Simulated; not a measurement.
# Ir3Pt: one candidate of a structure search

Where does this trial cell of Ir3Pt go when cell and atoms are let free?

Computed with an electronic-structure code (DFT PBE, scalar-relativistic, plane waves, PAW, unless a step's input says otherwise).

### 1 The starting structure

Symmetry: Fm-3m, No. 225, cubic system. The conventional cell has a = 6.571 Å, b = 6.571 Å, c = 6.571 Å, α = 90.00°, β = 90.00°, γ = 90.00°. Ir (site symmetry -43m) is surrounded by 4 Ir at 2.85 Å and 4 Pt at 2.85 Å. Ir (site symmetry m-3m) is surrounded by 8 Ir at 2.85 Å. Pt (site symmetry m-3m) is surrounded by 8 Ir at 2.85 Å.

Coordinates:

```cif
data_structure
_symmetry_space_group_name_H-M 'P 1'
_symmetry_Int_Tables_number 1
_cell_length_a 4.6461
_cell_length_b 4.6461
_cell_length_c 4.6461
_cell_angle_alpha 60.000
_cell_angle_beta 60.000
_cell_angle_gamma 60.000
_cell_volume 70.92
loop_
_atom_site_label
_atom_site_type_symbol
_atom_site_fract_x
_atom_site_fract_y
_atom_site_fract_z
_atom_site_occupancy
Ir1 Ir 0.25000 0.25000 0.25000 1
Ir2 Ir 0.00000 0.00000 0.00000 1
Ir3 Ir 0.75000 0.75000 0.75000 1
Pt1 Pt 0.50000 0.50000 0.50000 1
```

The cell is invented: random cell by space group and Wyckoff sites (Fm-3m, No. 225). Its size is a rough estimate.

### 2 Probe: one point on a coarse mesh

input.yaml reads:

```yaml
crystal:
  lattice:
    - [0.0, 3.2852845, 3.2852845]
    - [3.2852845, 0.0, 3.2852845]
    - [3.2852845, 3.2852845, 0.0]
  atoms:
    - { symbol: Ir, position: [0.25, 0.25, 0.25] }
    - { symbol: Ir, position: [0.0, 0.0, 0.0] }
    - { symbol: Ir, position: [0.75, 0.75, 0.75] }
    - { symbol: Pt, position: [0.5, 0.5, 0.5] }
basis:
  ecutwfc: 420
kpoints:
  mp_grid: { grid: [4, 4, 4] }
hamiltonian:
  xc: pbe
scf:
  occupations: { method: gaussian, width: 0.1 }
  lower_state_search: "off"
output:
  forces: true
  stress: true
  eigenvalues: true
```

On the command line:

```sh
$ dft run input.yaml --threads 1 --pin off --max-ram 2560MiB --backend cpu --events-out ev --progress --plain --runs-dir out
```

Log, cut to the lines that bear on the results:

```text
[...]
SCF converged after 6 iterations
Free energy (F): -48325.768072 eV
[...]
E sigma→0 (E₀):  -48325.740703 eV
Entropy (-TS):   -0.054738 eV (-13.684 meV/atom)
Fermi energy:    19.067069 eV
[...]
--- Forces (eV/Å), atoms counted from 1 ---
  atom   1  Ir    -0.00000000    -0.00000000     0.00000000
  atom   2  Ir    -0.00000000    -0.00000000    -0.00000000
  atom   3  Ir    -0.00000000     0.00000000    -0.00000000
  atom   4  Pt     0.00000000     0.00000000    -0.00000000
[...]
--- Stress (GPa, compression-positive) ---
      -29.110359       0.000000      -0.000000
        0.000000     -29.110359      -0.000000
       -0.000000      -0.000000     -29.110359
  P = ⅓ Tr σ = -29.1104 GPa (-291.104 kbar)
--- Band table (eV; the first three rows and the last of 8) ---
[...]
```

Run time: 1.1 s. Hardware: 1 thread of Intel Xeon at 2.80GHz (Skylake/Cascade Lake), shared host; peak memory 0.38 GiB.

The probe gives pressure -29.1 GPa, largest force 0.00 eV/Å, gap on this mesh none (metal). A guess like this is first relaxed loosely on the coarse mesh.

### 3 A loose first relaxation

input.yaml: that of step 2 with these lines changed.

```diff
@@ -23 +23,6 @@
   eigenvalues: true
+relax:
+  adjacent_minimum: "off"
+  f_tol: 0.04
+  max_steps: 70
+  cell: { stress_tol: 0.4 }
```

On the command line:

```sh
$ dft run input.yaml --threads 1 --pin off --max-ram 2560MiB --backend cpu --events-out ev --progress --plain --runs-dir out
```

Log:

```text
Warning: RAYON_NUM_THREADS=1 ignored (pool sized by the plan → 1); use --threads N
Engine: dft, x86_64-unknown-linux-gnu
Pseudopotentials: kind: paw
Pseudopotential: Ir, paw, valence charge 17, recommended cutoff 420 eV (normal), Ir.paw
Pseudopotential: Pt, paw, valence charge 18, recommended cutoff 420 eV (normal), Pt.paw
Functional definition: PBE
  parameter kappa = 0.804
  parameter beta = 0.06672455060314922
  exchange = pbe_x(kappa = kappa, mu = beta*pi^2/3)
  correlation = pbe_c(beta = beta)
Crystal: 4 atoms, lattice volume = 70.917 Å³
Basis set: ecut = 420 eV, 1411 PW (Γ), exchange–correlation on 64×64×64 points (8 copies of the dense FFT grid, shifted against one another)
Bands: 42, of which v1, the nominal top of the filled ones, is band 35 counted from 1 (34 counted from 0)
Symmetry: 48 space group operations
Space group: Fm-3m (ITA 225), of the structure as read, at distance tolerance 4.1e-5 Å
k-points: 8 of 64
Non-local potential: Ir, projectors of the file, l = 0: 3, l = 1: 2, l = 2: 2, l = 3: 1
Non-local potential: Pt, projectors of the file, l = 0: 3, l = 1: 2, l = 2: 2, l = 3: 1
PAW form: soft (Blöchl's): semilocal exchange-correlation on the pseudo side does not see the compensation charge
PAW one-centre angular grid: Ir, 590 points (default); XC on 64 Gauss nodes
PAW one-centre angular grid: Pt, 590 points (default); XC on 64 Gauss nodes
Initial density: superposition of atomic densities (neutral atoms: chi_scale 0, normalization atom), corrected by the library's trained network
Initial wavefunctions: pseudopotential atomic-orbital guess
Functional: x = pbe(κ = 0.804, μ = 0.2195149727645171), c = pbe(β = 0.06672455060314922)
SCF iter   1: F=—  HF=-48325.775059 eV  |F-HF|=—  |Δ(HF+E_count)|=         —  Δρ=1.20e-2  dr2=1.35e-1  ethr=1.77e-3  ⟨swp⟩=4.2  Hψ=993  notcnv=0  defer=2
preconditioner: auto → Kerker (q_TF=auto, 2.716 Å⁻¹)  [metal: Δε(μ)=0.028 eV  Ē_g=5.993 eV  σ=0.100 eV  W_gap=0.16  n_scr=26 (ndim 8)  ℏωp=26.8 eV  f_vac=0.000  D(μ)=10.40/eV (n_scr^D=168)]
SCF iter   2: F=—  HF=-48325.769845 eV  |F-HF|=—  |Δ(HF+E_count)|=   5.21e-3  Δρ=5.87e-3  dr2=3.29e-2  ethr=1.96e-4  ⟨swp⟩=1.0  Hψ=400  notcnv=0  defer=2
SCF iter   3: F=—  HF=-48325.767999 eV  |F-HF|=—  |Δ(HF+E_count)|=   1.85e-3  Δρ=8.46e-4  dr2=2.44e-4  ethr=4.77e-5  ⟨swp⟩=1.0  Hψ=323  notcnv=0  defer=2
SCF iter   4: F=—  HF=-48325.768075 eV  |F-HF|=—  |Δ(HF+E_count)|=   7.67e-5  Δρ=1.39e-4  dr2=1.22e-5  ethr=3.53e-7  ⟨swp⟩=2.1  Hψ=448  notcnv=0  defer=2
SCF iter   5: F=—  HF=-48325.768071 eV  |F-HF|=—  |Δ(HF+E_count)|=   4.12e-6  Δρ=3.55e-5  dr2=7.82e-7  ethr=1.76e-8  ⟨swp⟩=2.0  Hψ=454  notcnv=0  defer=2
SCF iter   6: F=-48325.768072 eV  HF=-48325.768072 eV  |F-HF|=9.39e-9  |Δ(HF+E_count)|=   1.50e-7  Δρ=6.07e-6  dr2=2.15e-8  ethr=1.45e-10  ⟨swp⟩=7.5  Hψ=1171  notcnv=0
SCF 1 converged in 6 iterations: F = -48325.768072 eV  dr2 = 2.15e-8
relax step   1: F+E_penalty+E_count = -48325.76807150 eV  Δ(F+E_penalty+E_count) = +0.000e0 eV  max|allowed force component| = 7.517e-18 eV/Å  Δτ_max = 0.0000 Å  P = -29.110 GPa  Ω = 70.917 Å³  (6 SCF iters, dr2 threshold 1.00e-7 eV, accepted)
Crystal: 4 atoms, lattice volume = 61.043 Å³
Basis set: ecut = 420 eV, 1243 PW (Γ), exchange–correlation on 64×64×64 points (8 copies of the dense FFT grid, shifted against one another)
Initial density: handed on by an earlier stage of this run
Initial wavefunctions: those handed on with the density
iter 1 solved again at ethr=7.34e-4 eV; its pass at ethr=3.10e-3 eV (dr2=5.07e-1 eV) is discarded
SCF iter   1: F=—  HF=-48326.891671 eV  |F-HF|=—  |Δ(HF+E_count)|=         —  Δρ=2.02e-2  dr2=5.06e-1  ethr=7.34e-4  ⟨swp⟩=1.1  Hψ=1658  notcnv=0
preconditioner: auto → Kerker (q_TF=auto, 2.785 Å⁻¹)  [metal: Δε(μ)=0.034 eV  Ē_g=7.130 eV  σ=0.100 eV  W_gap=0.19  n_scr=14 (ndim 8)  ℏωp=28.9 eV  f_vac=0.000  D(μ)=10.32/eV (n_scr^D=168)]
SCF iter   2: F=—  HF=-48326.846973 eV  |F-HF|=—  |Δ(HF+E_count)|=   4.47e-2  Δρ=1.09e-2  dr2=1.59e-1  ethr=7.33e-4  ⟨swp⟩=1.0  Hψ=336  notcnv=0
SCF iter   3: F=—  HF=-48326.826229 eV  |F-HF|=—  |Δ(HF+E_count)|=   2.07e-2  Δρ=1.88e-3  dr2=4.43e-3  ethr=2.31e-4  ⟨swp⟩=1.0  Hψ=336  notcnv=0
SCF iter   4: F=—  HF=-48326.825397 eV  |F-HF|=—  |Δ(HF+E_count)|=   8.32e-4  Δρ=3.55e-4  dr2=4.77e-5  ethr=6.42e-6  ⟨swp⟩=1.4  Hψ=391  notcnv=0
SCF iter   5: F=—  HF=-48326.825386 eV  |F-HF|=—  |Δ(HF+E_count)|=   1.08e-5  Δρ=6.85e-5  dr2=3.58e-6  ethr=6.92e-8  ⟨swp⟩=2.4  Hψ=575  notcnv=0
SCF iter   6: F=-48326.825386 eV  HF=-48326.825386 eV  |F-HF|=3.25e-8  |Δ(HF+E_count)|=   1.42e-7  Δρ=1.39e-5  dr2=1.00e-7  ethr=5.80e-10  ⟨swp⟩=5.8  Hψ=1279  notcnv=0
SCF 2 converged in 6 iterations: F = -48326.825386 eV  dr2 = 1.00e-7
relax step   2: F+E_penalty+E_count = -48326.82538605 eV  Δ(F+E_penalty+E_count) = -1.057e0 eV  max|allowed force component| = 1.850e-17 eV/Å  Δτ_max = 0.0000 Å  P = -0.497 GPa  Ω = 61.043 Å³  energy of the carried Pulay correction = +3.647e-3 eV  (6 SCF iters, dr2 threshold 4.00e-7 eV, accepted)
Crystal: 4 atoms, lattice volume = 60.895 Å³
iter 1 solved again at ethr=1.63e-7 eV; its pass at ethr=3.10e-3 eV (dr2=1.13e-4 eV) is discarded
SCF iter   1: F=—  HF=-48326.825611 eV  |F-HF|=—  |Δ(HF+E_count)|=         —  Δρ=3.29e-4  dr2=1.23e-4  ethr=1.63e-7  ⟨swp⟩=2.1  Hψ=1306  notcnv=0
preconditioner: auto → Kerker (q_TF=auto, 2.786 Å⁻¹)  [metal: Δε(μ)=0.037 eV  Ē_g=7.168 eV  σ=0.100 eV  W_gap=0.20  n_scr=14 (ndim 8)  ℏωp=28.9 eV  f_vac=0.000  D(μ)=10.94/eV (n_scr^D=180)]
SCF iter   2: F=—  HF=-48326.825598 eV  |F-HF|=—  |Δ(HF+E_count)|=   1.39e-5  Δρ=1.74e-4  dr2=3.71e-5  ethr=1.63e-7  ⟨swp⟩=1.0  Hψ=336  notcnv=0
SCF iter   3: F=—  HF=-48326.825592 eV  |F-HF|=—  |Δ(HF+E_count)|=   5.54e-6  Δρ=2.92e-5  dr2=8.20e-7  ethr=5.37e-8  ⟨swp⟩=1.1  Hψ=339  notcnv=0
iter 4 did not close the SCF: its close was put off for the readings that it lacked (scf_convergence_deferred on its scf_iter line)
SCF iter   4: F=-48326.825592 eV  HF=-48326.825592 eV  |F-HF|=1.29e-8  |Δ(HF+E_count)|=   2.02e-7  Δρ=5.76e-6  dr2=2.46e-8  ethr=1.19e-9  ⟨swp⟩=2.1  Hψ=577  notcnv=0
iter 5 did not close the SCF: its close was put off for the readings that it lacked (scf_convergence_deferred on its scf_iter line)
SCF iter   5: F=-48326.825592 eV  HF=-48326.825592 eV  |F-HF|=1.46e-11  |Δ(HF+E_count)|=   1.31e-9  Δρ=7.49e-7  dr2=2.20e-10  ethr=3.57e-11  ⟨swp⟩=2.1  Hψ=507  notcnv=0
SCF iter   6: F=-48326.825592 eV  HF=-48326.825592 eV  |F-HF|=0.00e0  |Δ(HF+E_count)|=  7.28e-12  Δρ=2.23e-7  dr2=3.22e-11  ethr=1.00e-12  ⟨swp⟩=1.0  Hψ=706  notcnv=0
SCF 3 converged in 6 iterations: F = -48326.825592 eV  dr2 = 3.22e-11
relax step   3: F+E_penalty+E_count = -48326.82559184 eV  Δ(F+E_penalty+E_count) = -2.058e-4 eV  max|allowed force component| = 2.082e-17 eV/Å  Δτ_max = 0.0000 Å  P = +0.179 GPa  Ω = 60.895 Å³  energy of the carried Pulay correction = +3.705e-3 eV  (6 SCF iters, dr2 threshold 4.00e-7 eV, accepted)
Basis set: ecut = 420 eV, 1243 PW (Γ), exchange–correlation on 60×60×60 points (8 copies of the dense FFT grid, shifted against one another)
Initial wavefunctions: pseudopotential atomic-orbital guess (no wavefunctions were taken with the density)
iter 1 solved again at ethr=7.23e-8 eV; its pass at ethr=3.10e-3 eV (dr2=4.99e-5 eV) is discarded
SCF iter   1: F=—  HF=-48326.820157 eV  |F-HF|=—  |Δ(HF+E_count)|=         —  Δρ=5.10e-4  dr2=2.45e-5  ethr=7.23e-8  ⟨swp⟩=3.0  Hψ=1902  notcnv=0
preconditioner: auto → Kerker (q_TF=auto, 2.786 Å⁻¹)  [metal: Δε(μ)=0.037 eV  Ē_g=7.168 eV  σ=0.100 eV  W_gap=0.20  n_scr=14 (ndim 8)  ℏωp=28.9 eV  f_vac=0.000  D(μ)=10.95/eV (n_scr^D=180)]
SCF iter   2: F=—  HF=-48326.820161 eV  |F-HF|=—  |Δ(HF+E_count)|=   4.55e-6  Δρ=2.69e-4  dr2=6.45e-6  ethr=3.55e-8  ⟨swp⟩=1.0  Hψ=336  notcnv=0
SCF iter   3: F=—  HF=-48326.820167 eV  |F-HF|=—  |Δ(HF+E_count)|=   6.21e-6  Δρ=1.16e-5  dr2=3.15e-8  ethr=9.35e-9  ⟨swp⟩=3.0  Hψ=614  notcnv=0
SCF iter   4: F=—  HF=-48326.820167 eV  |F-HF|=—  |Δ(HF+E_count)|=   1.68e-8  Δρ=2.90e-6  dr2=4.08e-9  ethr=4.57e-11  ⟨swp⟩=1.0  Hψ=336  notcnv=0
iter 5 did not close the SCF: its close was put off for the readings that it lacked (scf_convergence_deferred on its scf_iter line)
SCF iter   5: F=-48326.820167 eV  HF=-48326.820167 eV  |F-HF|=5.09e-11  |Δ(HF+E_count)|=  1.02e-10  Δρ=3.72e-7  dr2=8.42e-11  ethr=5.92e-12  ⟨swp⟩=1.0  Hψ=336  notcnv=0
SCF iter   6: F=-48326.820167 eV  HF=-48326.820167 eV  |F-HF|=0.00e0  |Δ(HF+E_count)|=    0.00e0  Δρ=9.67e-8  dr2=3.86e-12  ethr=1.00e-12  ⟨swp⟩=2.0  Hψ=841  notcnv=0
SCF 4 converged in 6 iterations: F = -48326.820167 eV  dr2 = 3.86e-12
relax step   4: F+E_penalty+E_count = -48326.82016734 eV  Δ(F+E_penalty+E_count) = +5.425e-3 eV  max|allowed force component| = 2.197e-17 eV/Å  Δτ_max = 0.0000 Å  P = +0.227 GPa  Ω = 60.895 Å³  stress off target by 2.27e-1 GPa  SCF on the basis re-selected at this cell (its energy is not comparable with the rows above)  (6 SCF iters)
basis re-selected at this cell: Δ(F+E_penalty+E_count) = +5.425e-3 eV, ΔP = +0.049 GPa vs the last step (what re-selecting the basis moved, of the pressure what is left beyond the Pulay correction that the steps carried, after the strain that the cell walked since its last selection, with what the two solves' SCF thresholds leave and, on support functions, any second-order correction that the steps lacked; it is no measure of the basis error at this ecutwfc). The dense FFT grid was sized anew with the basis: this SCF ran on 30×30×30 points, the steps before it on 32×32×32, so part of this shift can come from that change (see relax.cell in the input reference). This SCF's stress stands 2.27e-1 GPa from its target on what of the cell is left free (relax.cell.stress_tol is 4.00e-1 GPa) and its largest allowed force component is 2.20e-17 eV/Å (relax.f_tol is 4.00e-2 eV/Å): within both
SCF converged after 6 iterations
Free energy (F): -48326.820167 eV
Harris-Foulkes:  -48326.820167 eV  (|F-HF|=0.00e0)
Internal energy: -48326.765396 eV  (E = F + TS)
E sigma→0 (E₀):  -48326.792781 eV
Entropy (-TS):   -0.054772 eV (-13.693 meV/atom)
Fermi energy:    23.270713 eV
--- Per-component energies (eV) ---
  E_band       = -471.129284
  E_kinetic    = 2506.214871
  E_local      = -4935.417894  (includes V_loc(G=0)·N_el)
  E_nonlocal   = 419.716881
  E_hartree    = 1861.962653
  E_xc         = -1063.650072
  E_vxc        = -1200.311691  (∫ρ·V_xc dr)
  E_paw        = -37125.019249  (= ΣΔE_a)
  E_vpaw       = -985.257208  (= ΣTr[D̂ρ^β])
  E_aug_tail   = 0.000383  (compensation charges beyond the density's cutoff)
  E_ewald      = -9990.572969
  E_smearing   = -0.054772  (= −TS)
  E_closure    = 0.000000  (closes the sum)
  Σ components = -48326.820167   (vs F -48326.820167, Δ=0.00e0)
--- Forces (eV/Å), atoms counted from 1 ---
  atom   1  Ir    -0.00000000    -0.00000000     0.00000000
  atom   2  Ir     0.00000000     0.00000000     0.00000000
  atom   3  Ir    -0.00000000     0.00000000    -0.00000000
  atom   4  Pt     0.00000000    -0.00000000     0.00000000
  max |Σ_I F_I| component: 3.24e-17 eV/Å
--- Stress (GPa, compression-positive) ---
        0.227078      -0.000000      -0.000000
       -0.000000       0.227078       0.000000
       -0.000000       0.000000       0.227078
  P = ⅓ Tr σ = 0.2271 GPa (2.271 kbar)
--- Band table (eV; the first three rows and the last of 8) ---
  k-point 0: bands = ["-75.2012", "-68.9284", "-68.9096", "-68.8179", "-29.4485", "-29.4485", "-29.4485", "-25.8997", "-25.8997", "-25.8997", "-25.8381", "-25.8381", "-25.8381", "-25.5717", "-25.5717", "-25.5717", "13.1404", "16.6866", "16.6866", "18.6360", "18.6360", "18.6360", "18.8740", "18.8740", "18.8740", "19.8105", "19.8105", "19.8105", "22.3315", "22.3315", "23.1346", "23.1346", "23.3437", "23.3437", "24.4500", "24.4500", "24.4500", "28.1364", "28.5300", "30.8936", "30.8936", "30.8936"]
  k-point 1: bands = ["-75.2012", "-68.9236", "-68.9108", "-68.8215", "-29.4494", "-29.4494", "-29.4482", "-25.9325", "-25.9325", "-25.9252", "-25.8087", "-25.8087", "-25.7801", "-25.6064", "-25.5669", "-25.5669", "14.1114", "17.2694", "17.2694", "17.6300", "18.3401", "18.3401", "18.6861", "19.1868", "19.1868", "19.5100", "19.5100", "20.7726", "21.7252", "22.2320", "22.2320", "22.9681", "22.9681", "23.0985", "23.0985", "23.9179", "23.9179", "27.9575", "28.9680", "30.6359", "31.3949", "31.3949"]
  k-point 2: bands = ["-75.2011", "-68.9168", "-68.9137", "-68.8255", "-29.4504", "-29.4504", "-29.4476", "-25.9537", "-25.9537", "-25.9064", "-25.7960", "-25.7912", "-25.7912", "-25.6118", "-25.5618", "-25.5618", "16.3760", "16.4795", "18.3129", "18.4464", "18.4464", "18.5349", "18.5349", "18.6209", "18.6935", "18.6935", "18.8428", "18.8428", "22.3087", "22.3087", "22.8239", "22.8239", "22.8379", "22.8379", "23.3104", "23.3104", "23.5941", "24.0886", "29.6422", "30.1075", "31.5673", "31.5673"]
  k-point 7: bands = ["-75.2011", "-68.9138", "-68.9138", "-68.8286", "-29.4527", "-29.4488", "-29.4488", "-26.0133", "-25.9148", "-25.9148", "-25.8379", "-25.7508", "-25.7508", "-25.5955", "-25.5955", "-25.5512", "16.7666", "16.7772", "16.7772", "16.7932", "18.6981", "18.9165", "18.9165", "19.0861", "19.5520", "19.9710", "19.9710", "20.0055", "21.5814", "21.7930", "21.7930", "22.0096", "23.6500", "23.8074", "23.8074", "23.9344", "23.9561", "24.1361", "24.2456", "24.2456", "33.4815", "33.6436"]
--- Relaxed structure (3 steps of the walk, 3 accepted, 1 SCFs on fresh bases) ---
  F+E_penalty+E_count = -48326.82016734 eV   max|allowed force component| = 2.197e-17 eV/Å   (the final SCF, on the basis selected at the relaxed cell)
  cell:  # Å, volume = 60.8954 Å³
    - [-9.928013945345e-34, 3.1226126597557355, 3.1226126597557355]
    - [3.1226126597557355, -7.022059582834234e-34, 3.1226126597557355]
    - [3.1226126597557355, 3.1226126597557355, 6.616022123962867e-34]
  atoms:
    - { symbol: Ir, position: [0.25, 0.25, 0.25] }
    - { symbol: Ir, position: [-1.0607765741604147e-33, 1.706847700191588e-33, 1.65059464097502e-34] }
    - { symbol: Ir, position: [0.75, 0.75, 0.75] }
    - { symbol: Pt, position: [0.5, 0.5, 0.5] }
```

Run time: 4.5 s. Hardware: 1 thread of Intel Xeon at 2.80GHz (Skylake/Cascade Lake), shared host; peak memory 0.4 GiB.

Relaxation path:

```
step  energy from step 1 (eV/cell)  largest force component (eV/Å)  pressure (GPa)  volume (Å³)
   1                        0.0000                          0.0000          -29.11        70.92
   2                       -1.0573                          0.0000           -0.50        61.04
   3                       -1.0575                          0.0000            0.18        60.90
   4                       -1.0521                          0.0000            0.23        60.90
```

Step 1 is the start. Step 4 repeats the geometry before it on a plane-wave basis chosen anew for that cell, so its energy need not be comparable with the rows above.

Lengths and angles in the start's conventional setting:

|  | before | after | change |
| --- | --- | --- | --- |
| a (Å) | 6.571 | 6.245 | -5.0 % |
| b (Å) | 6.571 | 6.245 | -5.0 % |
| c (Å) | 6.571 | 6.245 | -5.0 % |
| volume (Å³/atom) | 17.73 | 15.22 | -14.1 % |
| shortest distance (Å) | 2.845 | 2.704 | -5.0 % |
| space group (0.01 Å) | Fm-3m | Fm-3m | same |

The run keeps the 48 symmetry operations of the start, so it could not have lowered the symmetry.

### 4 Another rough relaxation

The end of the coarse run is made exact in the group found at a tolerance of 0.06 Å and reduced to its primitive cell.

input.yaml: that of step 3 with these lines changed.

```diff
@@ -2,5 +2,5 @@
   lattice:
-    - [0.0, 3.2852845, 3.2852845]
-    - [3.2852845, 0.0, 3.2852845]
-    - [3.2852845, 3.2852845, 0.0]
+    - [0.0, 3.1226126598, 3.1226126598]
+    - [3.1226126598, 0.0, 3.1226126598]
+    - [3.1226126598, 3.1226126598, 0.0]
   atoms:
@@ -13,3 +13,3 @@
 kpoints:
-  mp_grid: { grid: [4, 4, 4] }
+  mp_grid: { grid: [6, 6, 6] }
 hamiltonian:
```

On the command line:

```sh
$ dft run input.yaml --threads 1 --pin off --max-ram 2560MiB --backend cpu --events-out ev --progress --plain --runs-dir out
```

Log, cut to the lines that bear on the results:

```text
[...]
relax step   4: F+E_penalty+E_count = -48326.80345140 eV  Δ(F+E_penalty+E_count) = -1.028e-4 eV  max|allowed force component| = 1.619e-17 eV/Å  Δτ_max = 0.0000 Å  P = -0.007 GPa  Ω = 60.999 Å³  stress off target by 7.49e-3 GPa  SCF on the basis re-selected at this cell (its energy is not [...]
SCF converged after 7 iterations
Free energy (F): -48326.803451 eV
[...]
E sigma→0 (E₀):  -48326.775236 eV
Entropy (-TS):   -0.056430 eV (-14.108 meV/atom)
Fermi energy:    23.121166 eV
[...]
--- Forces (eV/Å), atoms counted from 1 ---
  atom   1  Ir    -0.00000000     0.00000000    -0.00000000
  atom   2  Ir    -0.00000000     0.00000000     0.00000000
  atom   3  Ir    -0.00000000    -0.00000000     0.00000000
  atom   4  Pt     0.00000000    -0.00000000    -0.00000000
[...]
--- Stress (GPa, compression-positive) ---
       -0.007487       0.000000      -0.000000
        0.000000      -0.007487       0.000000
       -0.000000       0.000000      -0.007487
  P = ⅓ Tr σ = -0.0075 GPa (-0.075 kbar)
--- Band table (eV; the first three rows and the last of 16) ---
[...]
--- Relaxed structure (3 steps of the walk, 2 accepted, 1 SCFs on fresh bases) ---
  F+E_penalty+E_count = -48326.80345140 eV   max|allowed force component| = 1.619e-17 eV/Å   (the final SCF, on the basis selected at the relaxed cell)
  cell:  # Å, volume = 60.9993 Å³
    - [-1.9107645123358462e-35, 3.1243879531234664, 3.1243879531234664]
    - [3.1243879531234664, 9.872283313735207e-35, 3.1243879531234664]
    - [3.1243879531234664, 3.1243879531234664, -1.5923037602798722e-35]
  atoms:
    - { symbol: Ir, position: [0.24999999999999997, 0.24999999999999997, 0.24999999999999997] }
    - { symbol: Ir, position: [1.355204799314198e-36, -1.9374409353158537e-36, -5.320433656566849e-37] }
    - { symbol: Ir, position: [0.75, 0.75, 0.75] }
    - { symbol: Pt, position: [0.49999999999999994, 0.49999999999999994, 0.49999999999999994] }
```

Run time: 6.7 s. Hardware: 1 thread of Intel Xeon at 2.80GHz (Skylake/Cascade Lake), shared host; peak memory 0.42 GiB.

(Continued in part 2 of 2.)
